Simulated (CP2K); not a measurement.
**GFN1-xTB run of CH6SeSn (SMILES C[Se][SnH3])**

What is the vertical singlet–triplet gap of CH6SeSn at GFN1-xTB? 

Program for the calculation: CP2K 2026.2.

### 1 The molecule

CH6SeSn has 9 atoms, charge 0, and is taken as a singlet. As SMILES, `C[Se][SnH3]`. The shape comes from GFN2-xTB, which is rough for such elements, and wasn't checked as a minimum.

Bond lengths: C1–Se2 1.956 Å, Se2–Sn3 2.510 Å, C1–H4 1.086 Å, C1–H5 1.086 Å, C1–H6 1.086 Å, Sn3–H7 1.683 Å, Sn3–H8 1.668 Å, Sn3–H9 1.682 Å. Some angles: C1–Se2–Sn3 98.7°, Se2–C1–H4 109.9°, Se2–C1–H5 109.9°, Se2–C1–H6 106.4°, Se2–Sn3–H7 112.0°, Se2–Sn3–H8 109.6°, Se2–Sn3–H9 112.2°, H4–C1–H5 110.8°, H4–C1–H6 109.9°, H5–C1–H6 109.9°.

### 2 Energy and gradient at GFN1-xTB

Contents of job.py:

```python
import numpy as np
from ase import Atoms
from ase.calculators.cp2k import CP2K

atoms = Atoms(['C', 'Se', 'Sn', 'H', 'H', 'H', 'H', 'H', 'H'],
              positions=[(-0.739930, 1.166920, -1.067050),
                         (-0.514920, -0.771860, -1.201830),
                         (0.686320, -1.164450, 0.966370),
                         (-1.326640, 1.410630, -0.186730),
                         (0.231900, 1.649220, -1.028300),
                         (-1.270830, 1.476950, -1.961900),
                         (2.118910, -0.286120, 1.062810),
                         (1.047870, -2.784910, 1.121560),
                         (-0.232670, -0.696380, 2.295060)])
atoms.set_cell([11.4, 12.4, 12.3])
atoms.center()
template = """
&FORCE_EVAL
    METHOD Quickstep
    &DFT
        CHARGE 0
        MULTIPLICITY 1
        ! Quickstep
        &QS
            METHOD XTB
            EPS_DEFAULT 1.0E-10
            &XTB
                GFN_TYPE 1
                CHECK_ATOMIC_CHARGES F
            &END XTB
        &END QS
        &POISSON
            PERIODIC NONE
            POISSON_SOLVER ANALYTIC
        &END POISSON
        ! self-consistent field
        &SCF
            SCF_GUESS ATOMIC
            EPS_SCF 1.0E-07
            MAX_SCF 40
            &OT ON
                MINIMIZER DIIS
                PRECONDITIONER FULL_ALL
            &END OT
            &OUTER_SCF
                EPS_SCF 1.0E-07
                MAX_SCF 5
            &END OUTER_SCF
        &END SCF
        ! extra output
        &PRINT
            &MOMENTS
                PERIODIC F
                REFERENCE COM
                MAX_MOMENT 1
            &END MOMENTS
            &MO_CUBES
                NLUMO 1
                NHOMO -1
                WRITE_CUBE F
            &END MO_CUBES
            &HIRSHFELD OFF
            &END HIRSHFELD
        &END PRINT
    &END DFT
    ! atoms, cell and kinds
    &SUBSYS
    &END SUBSYS
&END FORCE_EVAL
"""
calc = CP2K(command="cp2k.psmp -s", label="job", inp=template, basis_set=None, basis_set_file=None, potential_file=None, pseudo_potential=None, xc=None, cutoff=None, max_scf=None, charge=None, uks=False,
            force_eval_method=None, print_level="LOW", poisson_solver=None, stress_tensor=False)
atoms.calc = calc
e = atoms.get_potential_energy()
f = atoms.get_forces()
print(f"energy = {e:.6f} eV")
print("forces (eV/angstrom):")
for s, v in zip(atoms.get_chemical_symbols(), f):
    print(f"{s:2s} {v[0]:10.5f} {v[1]:10.5f} {v[2]:10.5f}")
```

Command:

```
$ OMP_NUM_THREADS=1 python job.py
```

Log:

```text
energy = -304.624582 eV
forces (eV/angstrom):
C     0.07828   -0.32111    0.05708
Se    0.20409    0.02484    0.39703
Sn   -0.21577    0.30275   -0.34138
H     0.06134    0.10640   -0.07408
H    -0.11688    0.08017    0.02333
H     0.03382   -0.02444    0.05389
H    -0.16606   -0.15435    0.01778
H    -0.01290    0.07926   -0.00098
H     0.13406   -0.09351   -0.13267
```

job.out:

```text
CP2K| version string:                                       CP2K version 2026.2
 CP2K| Input file name                                                   job.inp

[... 16 lines left out ...]
 *** WARNING in qs_kind_types.F:2330 :: Information provided in the input ***
[... 8 lines left out ...]
 *** WARNING in qs_kind_types.F:2330 :: Information provided in the input ***
[... 66 lines left out ...]
  Core Hamiltonian energy:                                    -11.26370654030097
[... 2 lines left out ...]
  DFTB3 3rd order energy:                                      -0.00002131967092
[... 5 lines left out ...]
  outer SCF iter =    1 RMS gradient =   0.50E-07 energy =        -11.1947478968
[... 3 lines left out ...]
 TB_DIPOLE| Ref. Point [Bohr]      10.30755238      11.17419058      11.37988970
[... 2 lines left out ...]
 TB_DIPOLE| Derivative [a.u.]       0.00000000       0.00000000       0.00000000
[... 34 lines left out ...]
 -------------------------------------------------------------------------------
```

Run time: 2.3 s. Hardware: 1 thread of Intel Xeon Platinum 8488C (Sapphire Rapids), shared host; peak memory 0.2 GiB.

### 3 The triplet

Contents of run.py:

```python
import numpy as np
from ase import Atoms
from ase.calculators.cp2k import CP2K

atoms = Atoms(['C', 'Se', 'Sn', 'H', 'H', 'H', 'H', 'H', 'H'],
              positions=[(-0.739930, 1.166920, -1.067050),
                         (-0.514920, -0.771860, -1.201830),
                         (0.686320, -1.164450, 0.966370),
                         (-1.326640, 1.410630, -0.186730),
                         (0.231900, 1.649220, -1.028300),
                         (-1.270830, 1.476950, -1.961900),
                         (2.118910, -0.286120, 1.062810),
                         (1.047870, -2.784910, 1.121560),
                         (-0.232670, -0.696380, 2.295060)])
atoms.set_cell([11.4, 12.4, 12.3])
atoms.center()
template = """
&FORCE_EVAL
  METHOD Quickstep
  &DFT
    MULTIPLICITY 3
    UNRESTRICTED_KOHN_SHAM T
    &QS
      METHOD XTB
      EPS_DEFAULT 1.0E-10
      &XTB
        GFN_TYPE 1
        CHECK_ATOMIC_CHARGES F
      &END XTB
    &END QS
    &POISSON
      PERIODIC NONE
      POISSON_SOLVER ANALYTIC
    &END POISSON
    &SCF
      SCF_GUESS ATOMIC
      EPS_SCF 1.0E-07
      MAX_SCF 80
      &DIAGONALIZATION
        ALGORITHM STANDARD
      &END DIAGONALIZATION
      &MIXING
        METHOD BROYDEN_MIXING
        ALPHA 0.3
        NBUFFER 8
      &END MIXING
    &END SCF
    &PRINT
      &MOMENTS
        PERIODIC F
        REFERENCE COM
        MAX_MOMENT 1
      &END MOMENTS
      &MO ON
        ENERGIES T
        OCCUPATION_NUMBERS T
        NDIGITS 6
        &EACH
          QS_SCF 0
        &END EACH
        ADD_LAST NUMERIC
      &END MO
      &HIRSHFELD OFF
      &END HIRSHFELD
    &END PRINT
  &END DFT
  &SUBSYS
  &END SUBSYS
&END FORCE_EVAL
"""
cp2k = CP2K(command="cp2k.psmp -s", label="job", inp=template, basis_set=None, basis_set_file=None, potential_file=None, pseudo_potential=None, xc=None, cutoff=None, max_scf=None, charge=None, uks=False,
            force_eval_method=None, print_level="LOW", poisson_solver=None, stress_tensor=False)
atoms.calc = cp2k
e = atoms.get_potential_energy()
f = atoms.get_forces()
print(f"energy = {e:.6f} eV")
print("forces (eV/angstrom):")
for s, v in zip(atoms.get_chemical_symbols(), f):
    print(f"{s:2s} {v[0]:10.5f} {v[1]:10.5f} {v[2]:10.5f}")
```

Command:

```
$ OMP_NUM_THREADS=1 python run.py
```

Log:

```text
energy = -299.945403 eV
forces (eV/angstrom):
C     0.13668    0.75596    0.49960
Se   -0.87714   -1.76661   -2.18647
Sn   -0.15058    1.35724    0.09600
H     0.12234    0.12561    0.07423
H    -0.03553    0.09707    0.15143
H     0.07589   -0.10041    0.10539
H     0.59645   -0.16456    0.48476
H     0.03087   -0.05968    0.04402
H     0.10102   -0.24461    0.73102
```

job.out:

```text
CP2K| version string:                                       CP2K version 2026.2
 CP2K| Input file name                                                   job.inp

[... 19 lines left out ...]
 *** WARNING in qs_kind_types.F:2330 :: Information provided in the input ***
[... 57 lines left out ...]
  Step     Update method      Time    Convergence         Total energy    Change
[... 73 lines left out ...]
  Repulsive potential energy:                                   0.07160811981944
[... 2 lines left out ...]
  Dispersion energy:                                           -0.00290193034804
[... 5 lines left out ...]
 TB_DIPOLE| Ref. Point [Bohr]      10.30755238      11.17419058      11.37988970
[... 2 lines left out ...]
 TB_DIPOLE| Derivative [a.u.]       0.00000000       0.00000000       0.00000000
[... 49 lines left out ...]
 -------------------------------------------------------------------------------
```

Run time: 2.2 s. Hardware: 1 thread of Intel Xeon Platinum 8488C (Sapphire Rapids), shared host; peak memory 0.19 GiB.

### 4 Outcome

At GFN1-xTB:

| quantity | value |
| --- | --- |
| singlet: total energy | -11.19475 Eh |
| singlet: dipole moment (from atomic charges alone) | 0.17 D |
| singlet: HOMO energy | -10.44 eV |
| singlet: dispersion energy | -7.62 kJ/mol |
| triplet: total energy | -11.02279 Eh |
| triplet: dipole moment (from atomic charges alone) | 0.89 D |
| triplet: HOMO energy (highest over α and β) | -6.16 eV |
| triplet: dispersion energy | -7.62 kJ/mol |
| vertical energy of the triplet above the singlet | 4.679 eV |

**Reading.** The method runs without spin polarisation, so open shells lack the exchange term that lowers high spin: such gaps come out too high and can have the wrong sign. At this shape the triplet lies 4.68 eV (451 kJ/mol) above the singlet. The dipole (singlet) comes from point charges on the atoms alone, without atomic dipoles, so it is partial. The dipole (triplet) comes from point charges on the atoms alone, without atomic dipoles, so it is partial.
